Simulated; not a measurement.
# Ti3SnO8: the cell at several levels of theory, part 2 of 3

The system is Ti3SnO8 in the rutile host structure, a generated structure that needn't be the ground state.

Plane waves. Earlier steps stand in the parts before.

## (3) r2SCAN: cell and atoms

The cell of step 2 is the starting point.

input.yaml reads:

```yaml
crystal:
  lattice:
    - [3.3168588567, -3.3169257243, 0.0]
    - [3.3168588567, 3.3169257243, 0.0]
    - [0.0, 0.0, 6.0739643565]
  atoms:
    - { symbol: Sn, position: [0.5, 0.5, 0.0] }
    - { symbol: Ti, position: [0.0, 0.0, 0.7444006739] }
    - { symbol: O, position: [0.186777437, 0.186777437, 0.0] }
    - { symbol: O, position: [0.813222563, 0.813222563, 0.0] }
    - { symbol: O, position: [0.6997436374, 0.3002563626, 0.7367770473] }
    - { symbol: O, position: [0.3002563626, 0.6997436374, 0.7367770473] }
    - { symbol: Ti, position: [0.5, 0.5, 0.5] }
    - { symbol: Ti, position: [0.0, 0.0, 0.2555993261] }
    - { symbol: O, position: [0.1936257469, 0.1936257469, 0.5] }
    - { symbol: O, position: [0.8063742531, 0.8063742531, 0.5] }
    - { symbol: O, position: [0.6997436374, 0.3002563626, 0.2632229527] }
    - { symbol: O, position: [0.3002563626, 0.6997436374, 0.2632229527] }
kpoints:
  mp_grid: { grid: [6, 6, 4] }
hamiltonian:
  xc: r2scan
scf:
  occupations: { method: fermi_dirac, width: 0.02 }
relax:
  f_tol: 0.005
  cell: {}
```

The program printed:

```text
Engine: dft, x86_64-unknown-linux-gnu
Pseudopotentials: kind: paw
Pseudopotential: Sn, paw, valence charge 14, recommended cutoff 500 eV (meta_gga), Sn.paw
Pseudopotential: Ti, paw, valence charge 12, recommended cutoff 500 eV (meta_gga), Ti.paw
Pseudopotential: O, paw, valence charge 6, recommended cutoff 500 eV (meta_gga), O.paw
Functional definition: r2SCAN
  parameter k0 = 0.174
  parameter k1 = 0.065
  parameter a1 = 4.9479
  exchange = r2scan_x(k0 = k0, k1 = k1, a1 = a1)
  correlation = r2scan_c
Crystal: 12 atoms, lattice volume = 133.649 Å³
Basis set: ecut = 500 eV, 3351 PW (Γ), exchange–correlation on 144×144×180 points (64 copies of the dense FFT grid, shifted against one another)
Bands: 61, of which v1, the nominal top of the filled ones, is band 49 counted from 1 (48 counted from 0)
Symmetry: 8 space group operations
Space group: Cmmm (ITA 65), of the structure as read, at distance tolerance 5.1e-5 Å
k-points: 39 of 144
Non-local potential: Sn, projectors of the file, l = 0: 2, l = 1: 2, l = 2: 2, l = 3: 2
Non-local potential: Ti, projectors of the file, l = 0: 3, l = 1: 2, l = 2: 3, l = 3: 1
Non-local potential: O, projectors of the file, l = 0: 2, l = 1: 2, l = 2: 1
PAW form: soft (Blöchl's): semilocal exchange-correlation on the pseudo side does not see the compensation charge
PAW frozen core: Sn, regenerated for the run's functional (the file was generated under x = pbe(κ = 0.804, μ = 0.2195149727645171), c = pbe(β = 0.06672455060314922))
PAW frozen core: Ti, regenerated for the run's functional (the file was generated under x = pbe(κ = 0.804, μ = 0.2195149727645171), c = pbe(β = 0.06672455060314922))
PAW frozen core: O, regenerated for the run's functional (the file was generated under x = pbe(κ = 0.804, μ = 0.2195149727645171), c = pbe(β = 0.06672455060314922))
PAW one-centre angular grid: Sn, 590 points (default); XC on 249 of its mesh's 2787 points in the sphere
PAW one-centre angular grid: Ti, 590 points (default); XC on 160 Gauss nodes
PAW one-centre angular grid: O, 302 points (default); XC on 160 Gauss nodes
Initial density: superposition of atomic densities (neutral atoms: chi_scale 0, normalization atom), corrected by the library's trained network
Initial wavefunctions: pseudopotential atomic-orbital guess
Functional: x = r2scan, c = r2scan; τ floored in thin density (d = 2e-4 eV/Å³)
SCF iter   1: F=—  HF=-18114.687052 eV  |F-HF|=—  |Δ(HF+E_count)|=         —  Δρ=2.56e-2  dr2=1.06e0  dr2_τ=6.93e-1  ethr=1.77e-3  ⟨swp⟩=5.1  Hψ=9099  notcnv=0
preconditioner: auto → Resta (q_TF=auto, 2.591 Å⁻¹)  ε∞=5.7  [insulator: Δε(μ)=2.573 eV  Ē_g=12.808 eV  σ=0.020 eV  W_gap=1.00  n_scr=36 (ndim 8)  ℏωp=27.6 eV  f_vac=0.027  D(μ)=0.00/eV (n_scr^D=0)  ε∞_Penn≈5.7]
SCF iter   2: F=—  HF=-18114.725142 eV  |F-HF|=—  |Δ(HF+E_count)|=   3.81e-2  Δρ=1.22e-2  dr2=1.08e-1  dr2_τ=5.33e-2  ethr=1.08e-3  ⟨swp⟩=3.6  Hψ=5108  notcnv=0  defer=98
SCF iter   3: F=—  HF=-18114.712688 eV  |F-HF|=—  |Δ(HF+E_count)|=   1.25e-2  Δρ=4.38e-3  dr2=1.47e-2  dr2_τ=1.10e-3  ethr=1.10e-4  ⟨swp⟩=2.3  Hψ=3766  notcnv=0  defer=20
automatic band count: iteration 3 solves 59 bands in place of 61: the levels show a gap, and the empty bands left out lie too high to hold charge; the band table lists the bands solved (type scf.n_extra_bands for more)
SCF iter   4: F=—  HF=-18114.712701 eV  |F-HF|=—  |Δ(HF+E_count)|=   1.34e-5  Δρ=1.50e-3  dr2=2.27e-3  dr2_τ=3.79e-4  ethr=1.50e-5  ⟨swp⟩=2.0  Hψ=3587  notcnv=0  defer=20
SCF iter   5: F=—  HF=-18114.712377 eV  |F-HF|=—  |Δ(HF+E_count)|=   3.24e-4  Δρ=4.33e-4  dr2=2.89e-4  dr2_τ=3.69e-5  ethr=2.32e-6  ⟨swp⟩=2.0  Hψ=3762  notcnv=0  defer=20
SCF iter   6: F=—  HF=-18114.711965 eV  |F-HF|=—  |Δ(HF+E_count)|=   4.12e-4  Δρ=1.37e-4  dr2=3.03e-5  dr2_τ=2.10e-6  ethr=2.95e-7  ⟨swp⟩=2.0  Hψ=3159  notcnv=0  defer=20
SCF iter   7: F=—  HF=-18114.712370 eV  |F-HF|=—  |Δ(HF+E_count)|=   4.05e-4  Δρ=5.30e-5  dr2=4.18e-6  dr2_τ=3.34e-7  ethr=3.09e-8  ⟨swp⟩=2.1  Hψ=3319  notcnv=0  defer=20
SCF iter   8: F=—  HF=-18114.712370 eV  |F-HF|=—  |Δ(HF+E_count)|=   1.08e-7  Δρ=2.62e-5  dr2=9.61e-7  dr2_τ=1.08e-7  ethr=4.26e-9  ⟨swp⟩=2.0  Hψ=3477  notcnv=0  defer=20
SCF iter   9: F=-18114.712370 eV  HF=-18114.712370 eV  |F-HF|=3.23e-8  |Δ(HF+E_count)|=   3.93e-8  Δρ=8.37e-6  dr2=9.83e-8  dr2_τ=9.86e-9  ethr=1.02e-10  ⟨swp⟩=3.7  Hψ=9231  notcnv=0
SCF 1 converged in 9 iterations: F = -18114.712370 eV  dr2 = 9.83e-8
relax step   1: F+E_penalty+E_count = -18114.71237031 eV  Δ(F+E_penalty+E_count) = +0.000e0 eV  max|allowed force component| = 1.516e-1 eV/Å  Δτ_max = 0.0000 Å  P = -5.970 GPa  Ω = 133.649 Å³  (9 SCF iters, dr2 threshold 1.00e-7 eV, accepted)
Crystal: 12 atoms, lattice volume = 130.580 Å³
Basis set: ecut = 500 eV, 3283 PW (Γ), exchange–correlation on 144×144×180 points (64 copies of the dense FFT grid, shifted against one another)
Initial density: handed on by an earlier stage of this run
Initial wavefunctions: those handed on with the density
iter 1 solved again at ethr=2.34e-5 eV; its pass at ethr=3.10e-3 eV (dr2=2.30e-2 eV) is discarded
SCF iter   1: F=—  HF=-18114.753071 eV  |F-HF|=—  |Δ(HF+E_count)|=         —  Δρ=4.54e-3  dr2=2.26e-2  dr2_τ=7.12e-2  ethr=2.34e-5  ⟨swp⟩=1.8  Hψ=11953  notcnv=0
automatic band count: iteration 1 solves 57 bands in place of 61: the levels show a gap, and the empty bands left out lie too high to hold charge; the band table lists the bands solved (type scf.n_extra_bands for more)
preconditioner: auto → Resta (q_TF=auto, 2.601 Å⁻¹)  ε∞=6.5  [insulator: Δε(μ)=2.228 eV  Ē_g=11.884 eV  σ=0.020 eV  W_gap=1.00  n_scr=36 (ndim 8)  ℏωp=28.0 eV  f_vac=0.018  D(μ)=0.00/eV (n_scr^D=0)  ε∞_Penn≈6.5]
SCF iter   2: F=—  HF=-18114.785192 eV  |F-HF|=—  |Δ(HF+E_count)|=   3.21e-2  Δρ=1.64e-3  dr2=3.52e-3  dr2_τ=7.54e-4  ethr=2.31e-5  ⟨swp⟩=2.0  Hψ=3784  notcnv=0
SCF iter   3: F=—  HF=-18114.785384 eV  |F-HF|=—  |Δ(HF+E_count)|=   1.92e-4  Δρ=8.80e-4  dr2=1.07e-3  dr2_τ=5.86e-5  ethr=3.59e-6  ⟨swp⟩=2.0  Hψ=3396  notcnv=0
SCF iter   4: F=—  HF=-18114.785099 eV  |F-HF|=—  |Δ(HF+E_count)|=   2.86e-4  Δρ=3.55e-4  dr2=1.42e-4  dr2_τ=1.61e-5  ethr=1.09e-6  ⟨swp⟩=2.0  Hψ=3335  notcnv=0
SCF iter   5: F=—  HF=-18114.785098 eV  |F-HF|=—  |Δ(HF+E_count)|=   3.97e-7  Δρ=1.58e-4  dr2=3.44e-5  dr2_τ=4.68e-6  ethr=1.45e-7  ⟨swp⟩=2.0  Hψ=3337  notcnv=0
SCF iter   6: F=—  HF=-18114.785096 eV  |F-HF|=—  |Δ(HF+E_count)|=   1.96e-6  Δρ=5.70e-5  dr2=4.01e-6  dr2_τ=3.90e-7  ethr=3.51e-8  ⟨swp⟩=2.0  Hψ=3329  notcnv=0
SCF iter   7: F=-18114.785096 eV  HF=-18114.785097 eV  |F-HF|=3.73e-7  |Δ(HF+E_count)|=   2.10e-7  Δρ=2.15e-5  dr2=7.29e-7  dr2_τ=5.44e-8  ethr=1.22e-9  ⟨swp⟩=5.0  Hψ=7673  notcnv=0
SCF 2 converged in 7 iterations: F = -18114.785096 eV  dr2 = 7.29e-7
relax step   2: F+E_penalty+E_count = -18114.78509619 eV  Δ(F+E_penalty+E_count) = -7.273e-2 eV  max|allowed force component| = 8.962e-2 eV/Å  Δτ_max = 0.0101 Å  P = -0.908 GPa  Ω = 130.580 Å³  energy of the carried Pulay correction = +1.833e-3 eV  (7 SCF iters, dr2 threshold 1.20e-6 eV, accepted)
Crystal: 12 atoms, lattice volume = 129.962 Å³
Basis set: ecut = 500 eV, 3281 PW (Γ), exchange–correlation on 144×144×180 points (64 copies of the dense FFT grid, shifted against one another)
iter 1 solved again at ethr=9.10e-7 eV; its pass at ethr=3.10e-3 eV (dr2=8.91e-4 eV) is discarded
SCF iter   1: F=—  HF=-18114.786923 eV  |F-HF|=—  |Δ(HF+E_count)|=         —  Δρ=8.56e-4  dr2=8.59e-4  dr2_τ=6.00e-3  ethr=9.10e-7  ⟨swp⟩=2.0  Hψ=11192  notcnv=0
automatic band count: iteration 1 solves 57 bands in place of 61: the levels show a gap, and the empty bands left out lie too high to hold charge; the band table lists the bands solved (type scf.n_extra_bands for more)
preconditioner: auto → Resta (q_TF=auto, 2.603 Å⁻¹)  ε∞=6.6  [insulator: Δε(μ)=2.202 eV  Ē_g=11.875 eV  σ=0.020 eV  W_gap=1.00  n_scr=36 (ndim 8)  ℏωp=28.0 eV  f_vac=0.021  D(μ)=0.00/eV (n_scr^D=0)  ε∞_Penn≈6.6]
SCF iter   2: F=—  HF=-18114.788425 eV  |F-HF|=—  |Δ(HF+E_count)|=   1.50e-3  Δρ=3.78e-4  dr2=2.05e-4  dr2_τ=2.09e-5  ethr=8.76e-7  ⟨swp⟩=2.0  Hψ=3589  notcnv=0
SCF iter   3: F=—  HF=-18114.788405 eV  |F-HF|=—  |Δ(HF+E_count)|=   2.04e-5  Δρ=1.83e-4  dr2=4.38e-5  dr2_τ=5.34e-6  ethr=2.10e-7  ⟨swp⟩=2.0  Hψ=3040  notcnv=0
SCF iter   4: F=—  HF=-18114.788404 eV  |F-HF|=—  |Δ(HF+E_count)|=   1.40e-6  Δρ=6.88e-5  dr2=4.37e-6  dr2_τ=4.81e-7  ethr=4.46e-8  ⟨swp⟩=2.0  Hψ=3346  notcnv=0
SCF iter   5: F=—  HF=-18114.788405 eV  |F-HF|=—  |Δ(HF+E_count)|=   1.05e-6  Δρ=3.03e-5  dr2=1.28e-6  dr2_τ=1.27e-7  ethr=1.22e-9  ⟨swp⟩=5.0  Hψ=7584  notcnv=0
SCF iter   6: F=-18114.788404 eV  HF=-18114.788404 eV  |F-HF|=4.69e-8  |Δ(HF+E_count)|=   1.08e-7  Δρ=1.01e-5  dr2=1.29e-7  dr2_τ=1.80e-8  ethr=1.22e-9  ⟨swp⟩=4.7  Hψ=7181  notcnv=0
SCF 3 converged in 6 iterations: F = -18114.788404 eV  dr2 = 1.29e-7
relax step   3: F+E_penalty+E_count = -18114.78840445 eV  Δ(F+E_penalty+E_count) = -3.308e-3 eV  max|allowed force component| = 5.231e-2 eV/Å  Δτ_max = 0.0043 Å  P = +0.104 GPa  Ω = 129.962 Å³  energy of the carried Pulay correction = +2.207e-3 eV  (6 SCF iters, dr2 threshold 1.20e-6 eV, accepted)
[... 9 lines left out ...]
relax step   4: F+E_penalty+E_count = -18114.78879947 eV  Δ(F+E_penalty+E_count) = -3.950e-4 eV  max|allowed force component| = 3.123e-2 eV/Å  Δτ_max = 0.0009 Å  P = +0.102 GPa  Ω = 129.922 Å³  energy of the carried Pulay correction = +2.232e-3 eV  (4 SCF iters, dr2 threshold 4.52e-7 eV, accepted)
[... 10 lines left out ...]
relax step   5: F+E_penalty+E_count = -18114.78891806 eV  Δ(F+E_penalty+E_count) = -1.186e-4 eV  max|allowed force component| = 3.705e-3 eV/Å  Δτ_max = 0.0016 Å  P = +0.005 GPa  Ω = 129.936 Å³  energy of the carried Pulay correction = +2.223e-3 eV  (5 SCF iters, dr2 threshold 1.25e-7 eV, accepted)
Initial wavefunctions: pseudopotential atomic-orbital guess (no wavefunctions were taken with the density)
iter 1 solved again at ethr=4.51e-8 eV; its pass at ethr=3.10e-3 eV (dr2=4.42e-5 eV) is discarded
SCF iter   1: F=—  HF=-18114.786046 eV  |F-HF|=—  |Δ(HF+E_count)|=         —  Δρ=9.27e-5  dr2=1.12e-6  dr2_τ=5.63e-6  ethr=4.51e-8  ⟨swp⟩=4.1  Hψ=15885  notcnv=0
preconditioner: auto → Resta (q_TF=auto, 2.603 Å⁻¹)  ε∞=6.0  [insulator: Δε(μ)=2.183 eV  Ē_g=12.521 eV  σ=0.020 eV  W_gap=1.00  n_scr=36 (ndim 8)  ℏωp=28.0 eV  f_vac=0.022  D(μ)=0.00/eV (n_scr^D=0)  ε∞_Penn≈6.0]
SCF iter   2: F=—  HF=-18114.786580 eV  |F-HF|=—  |Δ(HF+E_count)|=   5.34e-4  Δρ=4.87e-5  dr2=3.30e-7  dr2_τ=3.88e-7  ethr=1.14e-9  ⟨swp⟩=2.1  Hψ=3738  notcnv=0
SCF iter   3: F=—  HF=-18114.786581 eV  |F-HF|=—  |Δ(HF+E_count)|=   6.38e-7  Δρ=6.93e-6  dr2=5.07e-8  dr2_τ=8.70e-9  ethr=3.37e-10  ⟨swp⟩=2.0  Hψ=3626  notcnv=0
SCF iter   4: F=—  HF=-18114.786581 eV  |F-HF|=—  |Δ(HF+E_count)|=   4.75e-9  Δρ=1.65e-6  dr2=4.43e-9  dr2_τ=4.09e-10  ethr=5.17e-11  ⟨swp⟩=2.0  Hψ=3193  notcnv=0
SCF iter   5: F=—  HF=-18114.786581 eV  |F-HF|=—  |Δ(HF+E_count)|=  1.82e-10  Δρ=6.58e-7  dr2=8.70e-10  dr2_τ=3.53e-11  ethr=4.52e-12  ⟨swp⟩=2.0  Hψ=3454  notcnv=0
SCF iter   6: F=—  HF=-18114.786581 eV  |F-HF|=—  |Δ(HF+E_count)|=  1.89e-10  Δρ=4.91e-7  dr2=2.77e-10  dr2_τ=3.74e-11  ethr=1.00e-12  ⟨swp⟩=2.0  Hψ=3508  notcnv=0
SCF iter   7: F=-18114.786581 eV  HF=-18114.786581 eV  |F-HF|=3.64e-12  |Δ(HF+E_count)|=  4.00e-11  Δρ=8.61e-8  dr2=7.01e-12  dr2_τ=1.05e-12  ethr=1.00e-12  ⟨swp⟩=5.0  Hψ=7795  notcnv=0
SCF 6 converged in 7 iterations: F = -18114.786581 eV  dr2 = 7.01e-12
relax step   6: F+E_penalty+E_count = -18114.78658070 eV  Δ(F+E_penalty+E_count) = +2.337e-3 eV  max|allowed force component| = 3.727e-3 eV/Å  Δτ_max = 0.0000 Å  P = +0.018 GPa  Ω = 129.936 Å³  stress off target by 2.09e-2 GPa  SCF on the basis re-selected at this cell (its energy is not comparable with the rows above)  (7 SCF iters)
basis re-selected at this cell: Δ(F+E_penalty+E_count) = +2.337e-3 eV, ΔP = +0.013 GPa vs the last step (what re-selecting the basis moved, of the pressure what is left beyond the Pulay correction that the steps carried, after the strain that the cell walked since its last selection, with what the two solves' SCF thresholds leave and, on support functions, any second-order correction that the steps lacked; it is no measure of the basis error at this ecutwfc). This SCF's stress stands 2.09e-2 GPa from its target on what of the cell is left free (relax.cell.stress_tol is 5.00e-2 GPa) and its largest allowed force component is 3.73e-3 eV/Å (relax.f_tol is 5.00e-3 eV/Å): within both
SCF converged after 7 iterations
Free energy (F): -18114.786581 eV
Harris-Foulkes:  -18114.786581 eV  (|F-HF|=3.64e-12)
Internal energy: -18114.786581 eV  (E = F + TS)
E sigma→0 (E₀):  -18114.786581 eV
Fermi energy:    9.983711 eV
--- Per-component energies (eV) ---
  E_band       = -743.741063
  E_kinetic    = 2418.829182
  E_local      = -6053.944333  (includes V_loc(G=0)·N_el)
  E_nonlocal   = 353.226001
  E_hartree    = 2503.071689
  E_xc         = -1242.308307
  E_vxc        = -1351.201046  (∫ρ·V_xc dr)
  E_paw        = -8613.747333  (= ΣΔE_a)
  E_vpaw       = -1204.853219  (= ΣTr[D̂ρ^β])
  E_aug_tail   = 0.009106  (compensation charges beyond the density's cutoff)
  E_vtau       = 88.049774  (kinetic-family band-sum trace: ∫τ·v_τ [+ j·A + Jᵃ·Aᵃ] dr)
  E_ewald      = -7479.642006
  E_core_change = -0.280579  (= ΣΔE_core)
  E_smearing   = -0.000000  (= −TS)
  E_closure    = 0.000000  (closes the sum)
  Σ components = -18114.786581   (vs F -18114.786581, Δ=0.00e0)
--- Forces (eV/Å), atoms counted from 1 ---
  atom   1  Sn    -0.00000000    -0.00000000     0.00000000
  atom   2  Ti     0.00000000     0.00000000     0.00263668
  atom   3  O     -0.00372674    -0.00000000     0.00000000
  atom   4  O      0.00372674     0.00000000    -0.00000000
  atom   5  O     -0.00000000     0.00061916     0.00124805
  atom   6  O      0.00000000    -0.00061916     0.00124805
  atom   7  Ti    -0.00000000    -0.00000000     0.00000000
  atom   8  Ti    -0.00000000    -0.00000000    -0.00263668
  atom   9  O     -0.00048955    -0.00000000    -0.00000000
  atom  10  O      0.00048955     0.00000000     0.00000000
  atom  11  O     -0.00000000     0.00061916    -0.00124805
  atom  12  O      0.00000000    -0.00061916    -0.00124805
  max |Σ_I F_I| component: 7.59e-19 eV/Å
--- Stress (GPa, compression-positive) ---
        0.017279      -0.000000      -0.000000
       -0.000000       0.015434      -0.000000
       -0.000000      -0.000000       0.020926
  P = ⅓ Tr σ = 0.0179 GPa (0.179 kbar)
--- Band table (eV; the first three rows and the last of 39) ---
  k-point 0: bands = ["-50.2984", "-50.2866", "-50.2578", "-25.7158", "-25.5822", "-25.5120", "-25.5013", "-25.3935", "-25.3899", "-25.3785", "-25.3735", "-25.3200", "-12.5527", "-12.5154", "-11.8798", "-11.7809", "-11.7805", "-10.6142", "-9.3282", "-9.1550", "-9.0102", "-8.7913", "-8.5354", "-8.3192", "-8.1159", "1.5182", "3.7026", "3.9501", "4.2624", "4.4702", "4.5200", "4.9495", "4.9648", "5.1056", "5.3818", "5.4496", "5.7530", "6.0741", "6.1411", "6.3763", "6.4498", "6.8620", "7.0472", "7.4172", "7.4583", "7.8796", "8.2769", "8.2986", "8.8937", "11.0771", "11.6488", "11.7368", "11.9609", "12.1837", "12.2260", "12.3040", "12.8668", "13.3475", "13.5785", "14.4279", "14.6499"]
  k-point 1: bands = ["-50.2970", "-50.2835", "-50.2623", "-25.6611", "-25.5831", "-25.4996", "-25.4995", "-25.4093", "-25.3998", "-25.3783", "-25.3740", "-25.3669", "-12.5372", "-12.4998", "-11.8693", "-11.7809", "-11.7803", "-10.4815", "-9.6046", "-9.1092", "-8.9928", "-8.9323", "-8.5821", "-8.2252", "-7.9850", "1.6961", "3.4345", "4.0333", "4.4009", "4.4592", "4.5283", "4.5410", "5.1270", "5.2986", "5.4090", "5.4615", "5.7504", "6.0241", "6.0719", "6.3643", "6.6077", "6.7228", "7.3437", "7.3542", "7.4330", "7.6046", "8.1559", "8.2246", "8.7844", "11.3607", "11.5579", "11.8003", "12.1126", "12.1727", "12.2764", "12.3158", "12.7625", "13.3235", "13.8400", "14.4839", "14.8033"]
  k-point 2: bands = ["-50.2961", "-50.2760", "-50.2707", "-25.5849", "-25.5485", "-25.4978", "-25.4935", "-25.4810", "-25.4312", "-25.4046", "-25.3710", "-25.3639", "-12.5218", "-12.4838", "-11.8586", "-11.7809", "-11.7801", "-10.1811", "-10.0155", "-9.0532", "-9.0432", "-8.9862", "-8.6389", "-8.1536", "-7.8845", "1.9466", "3.1026", "4.0490", "4.3275", "4.3921", "4.6412", "4.9816", "4.9860", "5.0387", "5.2540", "5.6987", "5.7210", "6.1715", "6.1880", "6.4312", "6.4424", "6.9615", "7.0064", "7.1007", "7.2027", "7.9586", "8.1866", "8.2280", "8.4930", "11.4184", "11.6177", "11.9303", "12.1545", "12.2485", "12.3764", "12.4054", "12.5445", "13.2992", "14.0232", "14.6256", "14.8563"]
  k-point 38: bands = ["-50.2943", "-50.2776", "-50.2707", "-25.5831", "-25.5480", "-25.5059", "-25.4942", "-25.4892", "-25.4328", "-25.4068", "-25.3667", "-25.3592", "-12.5602", "-12.4951", "-11.8640", "-11.7820", "-11.7715", "-9.6961", "-9.6897", "-9.1688", "-9.1456", "-9.1333", "-8.7370", "-8.4362", "-7.9826", "1.7103", "3.1119", "3.6838", "3.9048", "3.9608", "4.5486", "4.8864", "4.9449", "5.3904", "5.9545", "6.0809", "6.3216", "6.3971", "6.7154", "6.9703", "7.0538", "7.0571", "7.1142", "7.1723", "7.1924", "7.2626", "7.3840", "7.9028", "8.1996", "11.6761", "11.8565", "12.0285", "12.0290", "12.2508", "12.3095", "12.4001", "12.4415", "12.5456", "13.8957", "14.8535", "15.0495"]
--- Relaxed structure (5 steps of the walk, 5 accepted, 1 SCFs on fresh bases) ---
  F+E_penalty+E_count = -18114.78658070 eV   max|allowed force component| = 3.727e-3 eV/Å   (the final SCF, on the basis selected at the relaxed cell)
  cell:  # Å, volume = 129.9360 Å³
    - [3.2801821285268615, -3.2796426313744584, 0.0]
    - [3.2801821285268615, 3.2796426313744584, 0.0]
    - [0.0, 0.0, 6.039140184723214]
  atoms:
    - { symbol: Sn, position: [0.49999999999999994, 0.49999999999999994, -4.3881231173858493e-20] }
    - { symbol: Ti, position: [-2.179133387746554e-20, 1.9067365661032312e-20, 0.7450136174154924] }
    - { symbol: O, position: [0.1879707841154361, 0.1879707841154361, -4.3881231173858493e-20] }
    - { symbol: O, position: [0.8120292158845637, 0.8120292158845637, -4.3881231173858493e-20] }
    - { symbol: O, position: [0.6997951568564761, 0.3002048431435237, 0.7383342333269525] }
    - { symbol: O, position: [0.3002048431435237, 0.6997951568564761, 0.7383342333269525] }
    - { symbol: Ti, position: [0.49999999999999994, 0.49999999999999994, 0.5] }
    - { symbol: Ti, position: [-2.1791333877465538e-20, 1.9067365661032315e-20, 0.2549863825845077] }
    - { symbol: O, position: [0.19462212590021036, 0.19462212590021036, 0.5] }
    - { symbol: O, position: [0.8053778740997893, 0.8053778740997893, 0.5] }
    - { symbol: O, position: [0.6997951568564761, 0.3002048431435237, 0.2616657666730475] }
    - { symbol: O, position: [0.3002048431435237, 0.6997951568564761, 0.2616657666730475] }
```

Wall time 25 s (1 × NVIDIA H100 80GB HBM3 with 2 threads of AMD EPYC 7R13 (Zen 3), shared host); peak host memory 1.1 GiB.

Ionic steps:

```tsv
step	energy change (meV/atom)	largest force (eV/Å)	pressure (GPa)	volume (Å³/atom)
1	0.0	0.1516	-5.97	11.137
2	-6.1	0.0896	-0.91	10.882
3	-6.3	0.0523	0.10	10.830
4	-6.4	0.0312	0.10	10.827
5	-6.4	0.0037	0.01	10.828
6	-6.2	0.0037	0.02	10.828
```

Step 6 solves the same cell on a plane-wave basis chosen anew, so the energy can jump there without a move.

The table lists every geometry solved, with passes on a fresh basis, whose energies don't compare exactly with the rows above.

```
                       before   after   change
                a (Å)   6.634   6.559  -1.12 %
                b (Å)   6.634   6.560  -1.11 %
                c (Å)   6.074   6.039  -0.57 %
     volume (Å³/atom)  11.137  10.828  -2.78 %
shortest distance (Å)   1.956   1.947  -0.46 %
          space group    Cmmm    Cmmm     same
```

(Continued in part 3 of 3.)
